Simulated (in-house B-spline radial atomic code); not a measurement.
# Lv¹⁰⁷⁺: excited configurations in jj coupling

Wanted: excitation energies of Lv¹⁰⁷⁺ as differences of total energies (ΔSCF).

Method: Dirac-Hartree-Fock, average of configuration, Fermi nucleus, basis-set limit. Code: in-house B-spline radial atomic code version 1.

## (1) What is computed

- element: livermorium (Z = 116)
- charge: +107
- electrons: 9
- configuration: 1s2 2s2 2p-2 2p+3
- Hamiltonian: Dirac-Coulomb
- nucleus: Fermi, rms radius 6.123 fm

In configurations, a minus sign after the shell means j = l − 1/2 and a plus sign j = l + 1/2; the count of electrons follows.

The configuration is taken from the isoelectronic series, and need not be the lowest at this charge.

Input settings:

```ini
Z = 116
electrons = 9.0
configuration = 1s2 2s2 2p-2 2p+3
hamiltonian = dirac
method = hf
spin_polarised = False
nucleus = fermi
rms_radius = 6.122588435307758
mass_number = 293
atomic_mass = 293.204583
speed_of_light = 137.035999084
```

From the earlier run of the reference: total energy -30821.168695 hartree. Levels, eight at most:

| orbital | occupation | energy (eV) | <r> (bohr) |
| --- | --- | --- | --- |
| 1s1/2 | 2 | -226345.2 | 0.009137 |
| 2s1/2 | 2 | -57249.4 | 0.03696 |
| 2p1/2 | 2 | -56528.6 | 0.02824 |
| 2p3/2 | 3 | -42726.3 | 0.04178 |

## (2) 1s2 2s1 2p-1 2p+4 4f-1

Changes to the settings of step 1:

```diff
@@ -2,3 +2,3 @@
 electrons = 9.0
-configuration = 1s2 2s2 2p-2 2p+3
+configuration = 1s2 2s1 2p-1 2p+4 4f-1
 hamiltonian = dirac
```

Results of the run (chosen fields of its result record, rounded):

```text
{
  "status": "converged",
  "iterations": 6,
  "energy [hartree]": {"total": -28582.0091551, "kinetic": 46339.3512337, "nuclear": -75824.8364349, "coulomb": 1087.98829245, "exact_exchange": -184.512246285},
  "breit [hartree]": {"gaunt": 54.10612, "retardation": -4.058457, "frequency_dependence": -2.537567},
  "qed [hartree]": {"uehling": -34.06876, "wichmann_kroll": 2.192528},
  "recoil [hartree]": 0.03729088,
  "orbitals [hartree, bohr; first row names the columns]": [
    ["name", "occ", "eps", "<r>"],
    ["1s1/2", 2.0, -8362.9163, 0.0091283],
    ["2s1/2", 1.0, -2126.6403, 0.036769],
    ["2p1/2", 1.0, -2104.3886, 0.028014],
    ["2p3/2", 4.0, -1587.1053, 0.041518],
    ["4f5/2", 1.0, -373.25047, 0.16004]
  ],
  "sum_r [bohr^k]": {"-1": 654.7458, "1": 0.4091531, "2": 0.03997388},
  "energy_minus_base [hartree]": 2239.15954
}
```

Wall time 0.27 s (1 thread, shared host).

energy_minus_base is the energy less that of the reference run.

## (3) Configuration 1s2 2s1 2p-1 2p+4 3d+1

Changes to the settings of step 2:

```diff
@@ -2,3 +2,3 @@
 electrons = 9.0
-configuration = 1s2 2s1 2p-1 2p+4 4f-1
+configuration = 1s2 2s1 2p-1 2p+4 3d+1
 hamiltonian = dirac
```

Main fields:

```text
{
  "status": "converged",
  "iterations": 6,
  "energy [hartree]": {"total": -28872.8716925, "kinetic": 46634.3065447, "nuclear": -76449.8411488, "coulomb": 1129.18059129, "exact_exchange": -186.517679651},
  "breit [hartree]": {"gaunt": 54.63939, "retardation": -4.220489, "frequency_dependence": -2.56395},
  "qed [hartree]": {"uehling": -34.0662, "wichmann_kroll": 2.19237},
  "recoil [hartree]": 0.03680189,
  "orbitals [hartree, bohr; first row names the columns]": [
    ["name", "occ", "eps", "<r>"],
    ["1s1/2", 2.0, -8357.5117, 0.0091283],
    ["2s1/2", 1.0, -2121.7374, 0.036784],
    ["2p1/2", 1.0, -2099.1828, 0.028022],
    ["2p3/2", 4.0, -1582.5368, 0.041554],
    ["3d5/2", 1.0, -664.11799, 0.093314]
  ],
  "sum_r [bohr^k]": {"-1": 660.1337, "1": 0.3425923, "2": 0.0213875},
  "energy_minus_base [hartree]": 1948.297
}
```

It took 0.24 s on 1 thread, shared host.

## (4) Run with 1s2 2s2 2p+4 5d+1

Changes to the settings of step 3:

```diff
@@ -2,3 +2,3 @@
 electrons = 9.0
-configuration = 1s2 2s1 2p-1 2p+4 3d+1
+configuration = 1s2 2s2 2p+4 5d+1
 hamiltonian = dirac
```

Main fields:

```text
{
  "status": "converged",
  "iterations": 7,
  "energy [hartree]": {"total": -28471.9070199, "kinetic": 46112.8899074, "nuclear": -75427.3103276, "coulomb": 1060.32329964, "exact_exchange": -217.809899397},
  "breit [hartree]": {"gaunt": 51.80245, "retardation": -3.991616, "frequency_dependence": -2.648851},
  "qed [hartree]": {"uehling": -36.14386, "wichmann_kroll": 2.292929},
  "recoil [hartree]": 0.04430472,
  "orbitals [hartree, bohr; first row names the columns]": [
    ["name", "occ", "eps", "<r>"],
    ["1s1/2", 2.0, -8377.3695, 0.0091181],
    ["2s1/2", 2.0, -2130.1618, 0.036748],
    ["2p3/2", 4.0, -1593.606, 0.041446],
    ["5d5/2", 1.0, -239.90701, 0.30818]
  ],
  "sum_r [bohr^k]": {"-1": 651.4026, "1": 0.5656969, "2": 0.1201717},
  "energy_minus_base [hartree]": 2349.26168
}
```

It took 0.31 s on 1 thread, shared host.

## (5) Run with 1s2 2s2 2p-1 2p+3 5s1

Changes to the settings of step 4:

```diff
@@ -2,3 +2,3 @@
 electrons = 9.0
-configuration = 1s2 2s2 2p+4 5d+1
+configuration = 1s2 2s2 2p-1 2p+3 5s1
 hamiltonian = dirac
```

Main fields:

```text
{
  "status": "converged",
  "iterations": 7,
  "energy [hartree]": {"total": -29022.5066022, "kinetic": 48758.7603461, "nuclear": -78681.9369594, "coulomb": 1097.43820971, "exact_exchange": -196.768198565},
  "breit [hartree]": {"gaunt": 55.34295, "retardation": -3.917771, "frequency_dependence": -1.780182},
  "qed [hartree]": {"uehling": -37.31051, "wichmann_kroll": 2.380025},
  "recoil [hartree]": 0.03995171,
  "orbitals [hartree, bohr; first row names the columns]": [
    ["name", "occ", "eps", "<r>"],
    ["1s1/2", 2.0, -8359.1195, 0.0091262],
    ["2s1/2", 2.0, -2124.9189, 0.03681],
    ["2p1/2", 1.0, -2105.393, 0.028053],
    ["2p3/2", 3.0, -1589.9756, 0.041534],
    ["5s1/2", 1.0, -278.44003, 0.28887]
  ],
  "sum_r [bohr^k]": {"-1": 679.4906, "1": 0.5334015, "2": 0.1050899},
  "energy_minus_base [hartree]": 1798.66209
}
```

Run time: 0.45 s. Hardware: 1 thread, shared host.

Radial density 4πr²n(r) and radial functions P(r) = rR(r):

| r (bohr) | 4πr²n | 2p3/2 | 5s1/2 |
| --- | --- | --- | --- |
| 0.000908 | 78.96 | 0.0421 | 0.5314 |
| 0.00131 | 108.6 | 0.0799 | 0.6041 |
| 0.00190 | 142.7 | 0.1516 | 0.6595 |
| 0.00275 | 175.0 | 0.2822 | 0.6728 |
| 0.00398 | 195.7 | 0.5143 | 0.6098 |
| 0.00575 | 193.4 | 0.9062 | 0.4295 |
| 0.00832 | 165.4 | 1.5309 | 0.0980 |
| 0.0120 | 130.4 | 2.4163 | -0.3582 |
| 0.0174 | 121.9 | 3.4982 | -0.7986 |
| 0.0252 | 142.1 | 4.4218 | -0.8797 |
| 0.0364 | 134.5 | 4.6070 | -0.2527 |
| 0.0527 | 73.22 | 3.6362 | 0.8652 |
| 0.0763 | 18.16 | 1.9186 | 1.0924 |
| 0.110 | 1.644 | 0.5755 | -0.5734 |
| 0.160 | 2.193 | 0.0713 | -1.4720 |
| 0.231 | 1.212 | 0.0027 | 1.0954 |
| 0.334 | 4.989 | 0.0000 | 2.2330 |
| 0.483 | 0.3943 | 0.0000 | 0.6271 |
| 0.699 | 0.0008157 | 0.0000 | 0.0285 |
| 1.01 | 1.106e-08 | 0.0000 | 0.0001 |

Clear maxima of the radial density (full grid of the record): 0.0048, 0.030, 0.13, 0.33 bohr.

## (6) Run with 1s2 2s2 2p-2 2p+2 3s1

Changes to the settings of step 5:

```diff
@@ -2,3 +2,3 @@
 electrons = 9.0
-configuration = 1s2 2s2 2p-1 2p+3 5s1
+configuration = 1s2 2s2 2p-2 2p+2 3s1
 hamiltonian = dirac
```

Main fields:

```text
{
  "status": "converged",
  "iterations": 7,
  "energy [hartree]": {"total": -30103.594593, "kinetic": 52269.2457993, "nuclear": -83401.0132428, "coulomb": 1246.55391112, "exact_exchange": -218.381060633},
  "breit [hartree]": {"gaunt": 62.25522, "retardation": -3.999439, "frequency_dependence": -0.9180275},
  "qed [hartree]": {"uehling": -38.97486, "wichmann_kroll": 2.49549},
  "recoil [hartree]": 0.03647363,
  "orbitals [hartree, bohr; first row names the columns]": [
    ["name", "occ", "eps", "<r>"],
    ["1s1/2", 2.0, -8331.5134, 0.0091349],
    ["2s1/2", 2.0, -2112.413, 0.03689],
    ["2p1/2", 2.0, -2088.4904, 0.02817],
    ["2p3/2", 2.0, -1579.0418, 0.041662],
    ["3s1/2", 1.0, -852.50469, 0.093131]
  ],
  "sum_r [bohr^k]": {"-1": 720.2211, "1": 0.3248439, "2": 0.02004474},
  "energy_minus_base [hartree]": 717.574102
}
```

Wall time 0.25 s (1 thread, shared host).

## (7) 1s2 2s2 2p-1 2p+4

Changes to the settings of step 6:

```diff
@@ -2,3 +2,3 @@
 electrons = 9.0
-configuration = 1s2 2s2 2p-2 2p+2 3s1
+configuration = 1s2 2s2 2p-1 2p+4
 hamiltonian = dirac
```

Main fields:

```text
{
  "status": "converged",
  "iterations": 7,
  "energy [hartree]": {"total": -30317.4894688, "kinetic": 50045.0510646, "nuclear": -81411.5460767, "coulomb": 1275.25308751, "exact_exchange": -226.247544296},
  "breit [hartree]": {"gaunt": 59.74088, "retardation": -4.601188, "frequency_dependence": -2.451713},
  "qed [hartree]": {"uehling": -37.11851, "wichmann_kroll": 2.37058},
  "recoil [hartree]": 0.04028957,
  "orbitals [hartree, bohr; first row names the columns]": [
    ["name", "occ", "eps", "<r>"],
    ["1s1/2", 2.0, -8335.4292, 0.0091289],
    ["2s1/2", 2.0, -2108.8804, 0.0369],
    ["2p1/2", 1.0, -2085.7706, 0.028141],
    ["2p3/2", 4.0, -1573.5236, 0.041696]
  ],
  "sum_r [bohr^k]": {"-1": 703.0143, "1": 0.2869847, "2": 0.0131481},
  "energy_minus_base [hartree]": 503.679227
}
```

Run time: 0.16 s. Hardware: 1 thread, shared host.

## (8) Energies above the reference

| net move | configuration | energy above the reference (eV) | largest <r> (bohr) |
| --- | --- | --- | --- |
| 2p1/2 → 2p3/2 | 1s2 2s2 2p-1 2p+4 | 13705.8 | 0.0417 |
| 2p3/2 → 3s | 1s2 2s2 2p-2 2p+2 3s1 | 19526.2 | 0.0931 |
| 2p1/2 → 5s | 1s2 2s2 2p-1 2p+3 5s1 | 48944.1 | 0.289 |
| 2p1/2, 2s → 2p3/2, 3d5/2 | 1s2 2s1 2p-1 2p+4 3d+1 | 53015.9 | 0.0933 |
| 2p1/2, 2s → 2p3/2, 4f5/2 | 1s2 2s1 2p-1 2p+4 4f-1 | 60930.6 | 0.160 |
| 2×2p1/2 → 2p3/2, 5d5/2 | 1s2 2s2 2p+4 5d+1 | 63926.7 | 0.308 |

**Reading.** At the bottom stands 2p1/2 → 2p3/2 (13705.8 eV), at the top 2×2p1/2 → 2p3/2, 5d5/2 (63926.7 eV). Koopmans' estimate of the ionisation threshold is 42726.3 eV; 4 configurations exceed it by over 2 % and could autoionise. These are averages over configurations, without correlation, not spectroscopic levels.
